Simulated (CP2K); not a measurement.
**SnH2F2 (SMILES [F][SnH2][F]): PBE/TZV2P-MOLOPT-PBE-GTH (core potential)**

What is the energy change on altering one bond length of SnH2F2 at PBE/TZV2P-MOLOPT-PBE-GTH (core potential)? 

The calculation is run with CP2K 2026.2.

1 further run of the same task is left out (set aside as unsound or not needed).

## (1) The molecule

The species is SnH2F2 (5 atoms), meant as a singlet with charge 0. As SMILES, `[F][SnH2][F]`. The shape is that of a PBE0-D4/def2-TZVP optimisation.

Bond lengths: F1–Sn2 1.909 Å, Sn2–F3 1.909 Å, Sn2–H4 1.692 Å, Sn2–H5 1.692 Å. Angles: F1–Sn2–F3 103.3°, F1–Sn2–H4 107.1°, F1–Sn2–H5 107.1°, F3–Sn2–H4 107.1°, F3–Sn2–H5 107.1°, H4–Sn2–H5 123.6°.

## (2) A single-point energy at PBE/TZV2P-MOLOPT-PBE-GTH (core potential)

The input, run.inp:

```
&FORCE_EVAL
  METHOD Quickstep
  &DFT
    BASIS_SET_FILE_NAME BASIS_MOLOPT_UZH
    POTENTIAL_FILE_NAME POTENTIAL_UZH
    # Quickstep
    &QS
      METHOD GPW
      EPS_DEFAULT 1.0E-10
    &END QS
    &MGRID
      CUTOFF 400
      REL_CUTOFF 50
      NGRIDS 4
    &END MGRID
    # isolated system
    &POISSON
      PERIODIC NONE
      POISSON_SOLVER MULTIPOLE
    &END POISSON
    &SCF
      SCF_GUESS ATOMIC
      EPS_SCF 1.0E-06
      MAX_SCF 50
      &OT
        MINIMIZER DIIS
        PRECONDITIONER FULL_SINGLE_INVERSE
      &END OT
      &OUTER_SCF
        EPS_SCF 1.0E-06
        MAX_SCF 5
      &END OUTER_SCF
    &END SCF
    &XC
      &XC_FUNCTIONAL PBE
      &END XC_FUNCTIONAL
    &END XC
    # extra output
    &PRINT
      &MOMENTS
        PERIODIC F
        REFERENCE COM
        MAX_MOMENT 1
      &END MOMENTS
      &MO_CUBES
        NLUMO 5
        NHOMO -1
        WRITE_CUBE F
      &END MO_CUBES
      &HIRSHFELD OFF
      &END HIRSHFELD
    &END PRINT
  &END DFT
  &SUBSYS
    # box in angstrom
    &CELL
      ABC 9.8 9.7 9.6
      PERIODIC NONE
    &END CELL
    &COORD
      F      4.380500     4.711900     6.115250
      Sn     4.852900     4.995000     4.287650
      F      3.492800     6.178900     3.661450
      H      4.636600     3.521100     3.484750
      H      6.307200     5.860300     4.278850
    &END COORD
    &KIND F
      BASIS_SET TZV2P-MOLOPT-PBE-GTH-q7
      POTENTIAL GTH-PBE-q7
    &END KIND
    &KIND Sn
      BASIS_SET TZV2P-MOLOPT-PBE-GTH-q14
      POTENTIAL GTH-PBE-q14
    &END KIND
    &KIND H
      BASIS_SET TZV2P-MOLOPT-PBE-GTH-q1
      POTENTIAL GTH-PBE-q1
    &END KIND
  &END SUBSYS
&END FORCE_EVAL

&GLOBAL
  PROJECT run
  RUN_TYPE ENERGY
  PRINT_LEVEL MEDIUM
&END GLOBAL
```

Run with:

```console
$ OMP_NUM_THREADS=1 cp2k.psmp -i run.inp > run.out 2>&1
```

Output:

```text
CP2K| version string:                                       CP2K version 2026.2
[...]
 GLOBAL| Method name                                                        CP2K
[...]
 GLOBAL| Run type                                                         ENERGY
[...]
 DFT| Spin restricted Kohn-Sham (RKS) calculation                            RKS
 DFT| Multiplicity                                                             1
[...]
 DFT| Charge                                                                   0
[...]
 FUNCTIONAL| PBE:
 QS| Method:                                                                 GPW
[...]
 QS| Density cutoff [a.u.]:                                                200.0
[...]
 QS| Relative density cutoff [a.u.]:                                        25.0
[...]
                             - Atoms:                                          5
[...]
                             - Spherical basis functions:                    127
[...]
 Number of electrons:                                                         30
[...]
     1 OT DIIS     0.80E-01    3.7     0.13003554      -114.9937896491 -1.15E+02
[...]
    33 OT DIIS     0.80E-01    3.4     0.00000079      -117.2195808067 -3.63E-10
  *** SCF run converged in    33 steps ***
[...]
  Overlap energy of the core charge distribution:               0.00000006865590
  Self energy of the core charge distribution:               -238.87511873776333
  Core Hamiltonian energy:                                     69.13697206091908
  Hartree energy:                                              70.78585203545278
  Exchange-correlation energy:                                -18.26728623392540
  Total energy:                                              -117.21958080666096
[...]
                     Mulliken Population Analysis
 #  Atom  Element  Kind  Atomic population                           Net charge
       1     F        1          7.510001                             -0.510001
       2     Sn       2         12.799952                              1.200048
       3     F        1          7.510840                             -0.510840
       4     H        3          1.089775                             -0.089775
       5     H        3          1.089432                             -0.089432
 # Total charge                             30.000000                 -0.000000
[...]
  Dipole moment [Debye]
    X=  0.2551599E+01 Y= -0.1256455E+01 Z= -0.1672933E+01  Total=      3.2997035
[...]
 HOMO - LUMO gap [eV] :    6.230529
 ENERGY| Total FORCE_EVAL ( QS ) energy [hartree]           -117.219580806660957
[...]
```

Run time: 2.1 min. Hardware: 1 thread of Intel Xeon at 2.50GHz (Skylake/Cascade Lake), shared host; peak memory 0.78 GiB.

## (3) The distorted shape

The input, calc.inp:

```
&GLOBAL
 PROJECT calc
 RUN_TYPE ENERGY
 PRINT_LEVEL MEDIUM
&END GLOBAL

&FORCE_EVAL
 METHOD QS
 &DFT
  BASIS_SET_FILE_NAME BASIS_MOLOPT_UZH
  POTENTIAL_FILE_NAME POTENTIAL_UZH
  CHARGE 0
  MULTIPLICITY 1
  ! Quickstep
  &QS
   METHOD GPW
   EPS_DEFAULT 1.0E-10
  &END QS
  ! plane-wave cutoff in Ry
  &MGRID
   CUTOFF 400
   REL_CUTOFF 50
   NGRIDS 4
  &END MGRID
  &POISSON
   PERIODIC NONE
   POISSON_SOLVER MULTIPOLE
  &END POISSON
  ! SCF settings
  &SCF
   SCF_GUESS ATOMIC
   EPS_SCF 1.0E-06
   MAX_SCF 100
   ADDED_MOS 5
   &DIAGONALIZATION
    ALGORITHM STANDARD
   &END DIAGONALIZATION
   &MIXING
    METHOD BROYDEN_MIXING
    ALPHA 0.3
    NBUFFER 8
   &END MIXING
  &END SCF
  &XC
   &XC_FUNCTIONAL PBE
   &END XC_FUNCTIONAL
  &END XC
  &PRINT
   &MOMENTS
    PERIODIC F
    REFERENCE COM
    MAX_MOMENT 1
   &END MOMENTS
   &MO ON
    ENERGIES T
    OCCUPATION_NUMBERS T
    NDIGITS 6
    &EACH
     QS_SCF 0
    &END EACH
    ADD_LAST NUMERIC
   &END MO
   &HIRSHFELD OFF
   &END HIRSHFELD
  &END PRINT
 &END DFT
 &SUBSYS
  &CELL
   ABC [angstrom] 10.2 10 9.6
   PERIODIC NONE
  &END CELL
  &COORD
   F      4.784524     4.684307     6.120834
   Sn     5.256924     4.967407     4.293234
   F      3.488776     6.506493     3.479166
   H      5.040624     3.493507     3.490334
   H      6.711224     5.832707     4.284434
  &END COORD
  &KIND F
   BASIS_SET TZV2P-MOLOPT-PBE-GTH-q7
   POTENTIAL GTH-PBE-q7
  &END KIND
  &KIND Sn
   BASIS_SET TZV2P-MOLOPT-PBE-GTH-q14
   POTENTIAL GTH-PBE-q14
  &END KIND
  &KIND H
   BASIS_SET TZV2P-MOLOPT-PBE-GTH-q1
   POTENTIAL GTH-PBE-q1
  &END KIND
 &END SUBSYS
&END FORCE_EVAL
```

Run with:

```console
$ OMP_NUM_THREADS=1 cp2k.psmp -i calc.inp > calc.out 2>&1
```

Output:

```text
CP2K| version string:                                       CP2K version 2026.2
[...]
 GLOBAL| Method name                                                        CP2K
[...]
 GLOBAL| Run type                                                         ENERGY
[...]
 DFT| Spin restricted Kohn-Sham (RKS) calculation                            RKS
 DFT| Multiplicity                                                             1
[...]
 DFT| Charge                                                                   0
[...]
 FUNCTIONAL| PBE:
 QS| Method:                                                                 GPW
[...]
 QS| Density cutoff [a.u.]:                                                200.0
[...]
 QS| Relative density cutoff [a.u.]:                                        25.0
[...]
                             - Atoms:                                          5
[...]
                             - Spherical basis functions:                    127
[...]
 Number of electrons:                                                         30
[...]
     1 NoMix/Diag. 0.30E+00    3.4     1.14180419      -116.8789859052 -1.17E+02
[...]
    23 Broy./Diag. 0.30E+00    5.9     0.00000068      -117.1726520682  2.76E-07
  *** SCF run converged in    23 steps ***
[...]
  Overlap energy of the core charge distribution:               0.00000006589006
  Self energy of the core charge distribution:               -238.87511873776333
  Core Hamiltonian energy:                                     68.78286623284282
  Hartree energy:                                              71.07791722969051
  Exchange-correlation energy:                                -18.15831685882478
  Total energy:                                              -117.17265206816472
[...]
                     Mulliken Population Analysis
 #  Atom  Element  Kind  Atomic population                           Net charge
       1     F        1          7.482479                             -0.482479
       2     Sn       2         12.816941                              1.183059
       3     F        1          7.567123                             -0.567123
       4     H        3          1.066828                             -0.066828
       5     H        3          1.066630                             -0.066630
 # Total charge                             30.000000                  0.000000
[...]
  Dipole moment [Debye]
    X=  0.4317430E+01 Y= -0.2826546E+01 Z= -0.7724218E+00  Total=      5.2178734
 ENERGY| Total FORCE_EVAL ( QS ) energy [hartree]           -117.172652068164723
[...]
```

It took 1.9 min on 1 thread of Intel Xeon at 2.50GHz (Skylake/Cascade Lake), shared host; peak memory 1.4 GiB.

## (4) Summary of results

Level: PBE/TZV2P-MOLOPT-PBE-GTH (core potential).

| quantity | value |
| --- | --- |
| first shape: total energy | -117.21958 Eh |
| first shape: dipole moment | 3.30 D |
| first shape: HOMO energy | -8.33 eV |
| first shape: LUMO energy | -2.10 eV |
| first shape: HOMO–LUMO gap | 6.23 eV |
| distorted shape: total energy | -117.17265 Eh |
| distorted shape: dipole moment | 5.22 D |
| distorted shape: HOMO energy | -7.16 eV |
| distorted shape: LUMO energy | -4.02 eV |
| distorted shape: HOMO–LUMO gap | 3.13 eV |
| energy change with the Sn2–F3 bond stretched from 1.909 to 2.481 Å | 1.277 eV |

**Reading.** With the Sn2–F3 bond stretched from 1.909 to 2.481 Å the energy rises by 1.28 eV (29 kcal/mol). The first shape isn't relaxed at this level, so the change isn't measured from a minimum.
